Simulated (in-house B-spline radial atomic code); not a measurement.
# Fl³³⁺: ionisation energy by several methods

How far do functionals differ on the ionisation energy of Fl³³⁺? Each run solves Fl³³⁺ and then the next ion ([Xe] 4f14 5d10 5f1 6s1).

Method: Dirac-Coulomb, several functionals; spherical all-electron atom at the radial basis limit. Code: in-house B-spline radial atomic code version 1.

### 1 The atom as given

```
element       : flerovium (Z = 114)
charge        : +33
electrons     : 81
configuration : [Xe] 4f14 5d10 5f1 6s2
nucleus       : Fermi, rms radius 6.104 fm
```

The outer shells:

[Xe] 4f14 5d10 5f1 6s2
```
[Xe] core
4f [↑↓][↑↓][↑↓][↑↓][↑↓][↑↓][↑↓]
5d [↑↓][↑↓][↑↓][↑↓][↑↓]
5f [↑ ][  ][  ][  ][  ][  ][  ]
6s [↑↓]
```

The boxes only draw the filling; these runs are spin-restricted and spherical.

The configuration is taken from the isoelectronic series, and need not be the lowest at this charge.

### 2 RPBE, a GGA

Input settings:

```ini
Z = 114
electrons = 81.0
configuration = [Xe] 4f14 5d10 5f1 6s2
hamiltonian = dirac
method = rpbe,pbe
spin_polarised = False
nucleus = fermi
rms_radius = 6.103572572549927
mass_number = 290
atomic_mass = 290.191875
speed_of_light = 137.035999084
```

Results of the run (chosen fields of its result record, rounded):

```text
{
  "status": "converged",
  "scf [iteration, energy, orbital gradient]": [
    [1, -49135.4517033, 5.17],
    [2, -49250.9471379, 2.09],
    [3, -49270.9787359, 0.589],
    [4, -49272.7131642, 0.181],
    [5, -49272.8420882, 0.0745],
    [6, -49272.8712314, 0.00533],
    [7, -49272.8713068, 8.53e-05],
    [8, -49272.8713068, 3.43e-06],
    [9, -49272.8713068, 4.52e-08]
  ],
  "energy [hartree]": {"total": -49272.8713068, "kinetic": 72057.3944463, "nuclear": -134998.481014, "coulomb": 14355.9798211, "xc": -687.764560172},
  "breit [hartree]": {"gaunt": 95.2238, "retardation": -9.549521, "frequency_dependence": -2.733963},
  "qed [hartree]": {"uehling": -35.64359, "wichmann_kroll": 2.269509},
  "recoil [hartree]": 0.04377679,
  "orbitals [hartree, bohr; first row names the columns]": [
    ["name", "occ", "eps", "<r>", "<r^2>", "<1/r>", "r_max", "density_at_nucleus", "small_component", "breit_shift", "hyperfine_A/g_I (MHz)"],
    ["1s1/2", 2.0, -7420.4401, 0.009487, 0.00013221, 194.79, 0.0050168, 12704000.0, 0.21546, 41.496, 1579900000.0],
    ["2s1/2", 2.0, -1550.2001, 0.038865, 0.0018689, 52.581, 0.033421, 2793500.0, 0.053472, 6.3406, 316840000.0],
    ["2p1/2", 2.0, -1515.1096, 0.02992, 0.0011876, 53.622, 0.021441, 645660.0, 0.054362, 10.23, 130860000.0],
    ["2p3/2", 4.0, -1073.6967, 0.043695, 0.0023351, 29.373, 0.033847, "-", 0.040347, 5.2346, 3348500.0],
    ["3s1/2", 2.0, -443.86661, 0.10332, 0.012408, 18.308, 0.096596, 694040.0, 0.018826, 1.6143, 77565000.0],
    ["3p1/2", 2.0, -425.92486, 0.095199, 0.010764, 18.455, 0.087519, 180270.0, 0.018974, 2.4108, 33834000.0],
    ["3p3/2", 4.0, -318.74425, 0.11966, 0.016713, 12.013, 0.11144, "-", 0.014821, 1.2846, 875210.0],
    ["3d3/2", 4.0, -289.94066, 0.10187, 0.0122, 11.907, 0.084094, "-", 0.014714, 1.1752, 467410.0],
    ["3d5/2", 6.0, -272.0621, 0.10844, 0.013695, 10.991, 0.089865, "-", 0.01387, 0.90175, 161510.0],
    ["4s1/2", 2.0, -153.04715, 0.22109, 0.055446, 7.7905, 0.21375, 205430.0, 0.0074329, 0.50064, 22884000.0],
    ["4p1/2", 2.0, -144.10193, 0.2161, 0.053463, 7.7485, 0.20765, 53849.0, 0.0073819, 0.71195, 9931800.0],
    ["4p3/2", 4.0, -113.07004, 0.25991, 0.076816, 5.5621, 0.25085, "-", 0.0057915, 0.3667, 258690.0],
    ["4d3/2", 4.0, -99.026011, 0.25066, 0.072372, 5.3988, 0.23664, "-", 0.0055609, 0.31345, 131620.0],
    ["4d5/2", 6.0, -94.082284, 0.262, 0.078831, 5.0712, 0.24751, "-", 0.0052426, 0.23837, 45291.0],
    ["5s1/2", 2.0, -64.847236, 0.42675, 0.20366, 3.7009, 0.42032, 65776.0, 0.0030028, 0.16501, 7318000.0],
    ["5p1/2", 2.0, -60.707966, 0.43046, 0.20808, 3.6229, 0.42216, 16929.0, 0.0029167, 0.224, 3106600.0],
    ["5p3/2", 4.0, -50.908461, 0.50258, 0.2827, 2.812, 0.49627, "-", 0.0023466, 0.11568, 83684.0],
    ["4f5/2", 6.0, -75.806073, 0.24015, 0.066319, 4.8695, 0.20106, "-", 0.0048955, 0.17817, 25290.0],
    ["4f7/2", 8.0, -74.324617, 0.24538, 0.06908, 4.7479, 0.20562, "-", 0.0047638, 0.14245, 13117.0],
    ["5d3/2", 4.0, -44.658324, 0.51627, 0.30038, 2.6596, 0.50511, "-", 0.0021579, 0.091773, 40323.0],
    ["5d5/2", 6.0, -43.142828, 0.53423, 0.32131, 2.5377, 0.52375, "-", 0.0020547, 0.07003, 14023.0],
    ["5f5/2", 0.42857, -35.463709, 0.55577, 0.35087, 2.3211, 0.53315, "-", 0.0017688, 0.044945, 7032.1],
    ["5f7/2", 0.57143, -35.052151, 0.5636, 0.36054, 2.2803, 0.54131, "-", 0.0017327, 0.034549, 3672.9],
    ["6s1/2", 2.0, -34.714536, 0.74293, 0.61301, 2.0221, 0.75338, 25315.0, 0.0013976, 0.06326, 2815900.0]
  ],
  "sum_r [bohr^k]": {"-1": 1185.282, "1": 21.19901, "2": 9.164071},
  "density_at_nucleus [bohr^-3]": 34769400.0,
  "radius_at_0.001 [bohr]": 1.492,
  "radius_enclosing [bohr]": {"0.5": 0.2068, "0.9": 0.5713, "0.99": 0.8936},
  "slater [hartree]": {
    "F0(5f5/2,5f5/2)": 1.6128,
    "F2(5f5/2,5f5/2)": 0.83586,
    "F4(5f5/2,5f5/2)": 0.57098,
    "F0(5f5/2,5f7/2)": 1.6013,
    "F2(5f5/2,5f7/2)": 0.83036,
    "F4(5f5/2,5f7/2)": 0.56726,
    "G2(5f5/2,5f7/2)": 0.82654,
    "G4(5f5/2,5f7/2)": 0.56504,
    "G6(5f5/2,5f7/2)": 0.42707,
    "F0(5f5/2,6s1/2)": 1.3427,
    "G3(5f5/2,6s1/2)": 0.28033,
    "F0(5f7/2,5f7/2)": 1.5903,
    "F2(5f7/2,5f7/2)": 0.82553,
    "F4(5f7/2,5f7/2)": 0.56422,
    "F6(5f7/2,5f7/2)": 0.42648,
    "F0(5f7/2,6s1/2)": 1.3371,
    "G3(5f7/2,6s1/2)": 0.2906,
    "F0(6s1/2,6s1/2)": 1.2043
  },
  "ionisation_energy [hartree]": 35.2775857
}
```

It took 2.4 s on 1 thread, shared host.

The run also solves the next ion with the same method; the record keeps the difference, ionisation_energy. radius_at_0.001 is where the density falls to 0.001 electrons per bohr³.

Radial density 4πr²n(r) and radial functions P(r) = rR(r):

```csv
r (bohr),4πr²n,5f7/2,6s1/2
0.00110,91.24,0.0000,0.2174
0.00166,128.9,0.0000,0.2483
0.00250,169.6,0.0000,0.2658
0.00376,202.4,0.0000,0.2543
0.00566,212.2,0.0001,0.1917
0.00852,194.0,0.0004,0.0573
0.0128,175.0,0.0017,-0.1426
0.0193,198.2,0.0073,-0.3336
0.0290,232.1,0.0278,-0.3340
0.0437,203.4,0.0956,0.0170
0.0657,210.5,0.2752,0.4722
0.0989,225.3,0.6190,0.2638
0.149,160.2,0.9456,-0.5848
0.224,179.1,0.6594,-0.2621
0.337,85.59,-0.5453,0.9301
0.507,58.03,-1.5233,-0.1867
0.763,16.79,-1.0480,-1.4852
1.15,0.8296,-0.2154,-0.5561
1.73,0.001949,-0.0084,-0.0302
2.60,3.697e-08,0.0000,-0.0001
```

Clear maxima of the radial density (full grid of the record): 0.0057, 0.029, 0.081, 0.22 bohr.

X-ray form factor of the spherical density:

```csv
sinθ/λ (1/Å),f (electrons)
0,81.000
0.1,80.330
0.2,78.386
0.3,75.353
0.4,71.499
0.6,62.549
0.8,53.691
1,46.142
1.4,35.429
1.8,28.309
2.5,19.777
4,12.354
6,7.805
```

### 3 BP86, a GGA

The settings differ from step 2 so:

```diff
@@ -4,3 +4,3 @@
 hamiltonian = dirac
-method = rpbe,pbe
+method = b88,p86
 spin_polarised = False
```

From the record:

```text
{
  "status": "converged",
  "iterations": 9,
  "energy [hartree]": {"total": -49275.3324787, "kinetic": 72058.2425599, "nuclear": -134999.858681, "coulomb": 14356.5292318, "xc": -690.245589688},
  "breit [hartree]": {"gaunt": 95.23467, "retardation": -9.551432, "frequency_dependence": -2.734695},
  "qed [hartree]": {"uehling": -35.63551, "wichmann_kroll": 2.269262},
  "recoil [hartree]": 0.04377307,
  "orbitals [hartree, bohr; first row names the columns]": [
    ["name", "occ", "eps", "<r>"],
    ["1s1/2", 2.0, -7420.8583, 0.0094873],
    ["2s1/2", 2.0, -1550.2738, 0.038865],
    ["2p1/2", 2.0, -1515.3771, 0.029916],
    ["2p3/2", 4.0, -1073.8168, 0.043691],
    ["3s1/2", 2.0, -443.89202, 0.10332],
    ["3p1/2", 2.0, -425.99231, 0.095191],
    ["3p3/2", 4.0, -318.78289, 0.11966],
    ["3d3/2", 4.0, -289.96776, 0.10187],
    ["3d5/2", 6.0, -272.08608, 0.10844],
    ["4s1/2", 2.0, -153.05704, 0.22109],
    ["4p1/2", 2.0, -144.12435, 0.21609],
    ["4p3/2", 4.0, -113.08519, 0.25991],
    ["4d3/2", 4.0, -99.038039, 0.25066],
    ["4d5/2", 6.0, -94.093816, 0.26201],
    ["5s1/2", 2.0, -64.856468, 0.42668],
    ["5p1/2", 2.0, -60.720802, 0.43037],
    ["5p3/2", 4.0, -50.912656, 0.50259],
    ["4f5/2", 6.0, -75.816555, 0.24015],
    ["4f7/2", 8.0, -74.33497, 0.24538],
    ["5d3/2", 4.0, -44.663008, 0.51632],
    ["5d5/2", 6.0, -43.147044, 0.53432],
    ["5f5/2", 0.42857, -35.470124, 0.55583],
    ["5f7/2", 0.57143, -35.058558, 0.56365],
    ["6s1/2", 2.0, -34.730957, 0.74211]
  ],
  "sum_r [bohr^k]": {"-1": 1185.293, "1": 21.19775, "2": 9.16186},
  "ionisation_energy [hartree]": 35.2909712
}
```

Run time: 1.5 s. Hardware: 1 thread, shared host.

### 4 PW91, a GGA

The settings differ from step 3 so:

```diff
@@ -4,3 +4,3 @@
 hamiltonian = dirac
-method = b88,p86
+method = pw91,pw91
 spin_polarised = False
```

From the record:

```text
{
  "status": "converged",
  "iterations": 9,
  "energy [hartree]": {"total": -49274.4912796, "kinetic": 72056.0171845, "nuclear": -134997.482307, "coulomb": 14356.3675542, "xc": -689.393711747},
  "breit [hartree]": {"gaunt": 95.23214, "retardation": -9.551261, "frequency_dependence": -2.734478},
  "qed [hartree]": {"uehling": -35.63272, "wichmann_kroll": 2.26915},
  "recoil [hartree]": 0.04377202,
  "orbitals [hartree, bohr; first row names the columns]": [
    ["name", "occ", "eps", "<r>"],
    ["1s1/2", 2.0, -7420.6901, 0.0094875],
    ["2s1/2", 2.0, -1550.2578, 0.038865],
    ["2p1/2", 2.0, -1515.3451, 0.029917],
    ["2p3/2", 4.0, -1073.8212, 0.043692],
    ["3s1/2", 2.0, -443.88479, 0.10332],
    ["3p1/2", 2.0, -425.98768, 0.095193],
    ["3p3/2", 4.0, -318.78449, 0.11966],
    ["3d3/2", 4.0, -289.97659, 0.10187],
    ["3d5/2", 6.0, -272.09438, 0.10843],
    ["4s1/2", 2.0, -153.05078, 0.22109],
    ["4p1/2", 2.0, -144.12154, 0.21609],
    ["4p3/2", 4.0, -113.08098, 0.25993],
    ["4d3/2", 4.0, -99.038296, 0.25067],
    ["4d5/2", 6.0, -94.093792, 0.26201],
    ["5s1/2", 2.0, -64.857352, 0.42665],
    ["5p1/2", 2.0, -60.722734, 0.43032],
    ["5p3/2", 4.0, -50.909158, 0.50258],
    ["4f5/2", 6.0, -75.818776, 0.24014],
    ["4f7/2", 8.0, -74.337027, 0.24537],
    ["5d3/2", 4.0, -44.6615, 0.51629],
    ["5d5/2", 6.0, -43.144699, 0.53432],
    ["5f5/2", 0.42857, -35.469618, 0.55592],
    ["5f7/2", 0.57143, -35.057971, 0.56377],
    ["6s1/2", 2.0, -34.739003, 0.74306]
  ],
  "sum_r [bohr^k]": {"-1": 1185.272, "1": 21.19956, "2": 9.165334},
  "ionisation_energy [hartree]": 35.3031606
}
```

Wall time 1.6 s (1 thread, shared host).

### 5 The ladder

| method | rung | total energy (hartree) | ΔSCF (eV) | −ε highest (eV) |
| --- | --- | --- | --- | --- |
| RPBE | GGA | -49272.8713 | 959.95 | 944.63 (6s1/2) |
| BP86 | GGA | -49275.3325 | 960.32 | 945.08 (6s1/2) |
| PW91 | GGA | -49274.4913 | 960.65 | 945.30 (6s1/2) |

For the ionisation energy the methods span 0.70 eV, from RPBE (959.95 eV) to PW91 (960.65 eV), which is 0.072 % of the mean. No tabulated value is at hand. Relativistic terms that a run leaves out are large in so heavy an atom.

Members of this set that are not shown: 1 used exact exchange with fractional occupations of an open shell, which is unsound here.

What each method cost (CPU seconds, one thread, shared host; runs marked * also made radial tables):

| method | CPU time |
| --- | --- |
| BP86 | 1.5 s |
| PW91 | 1.6 s |
| RPBE* | 2.4 s |
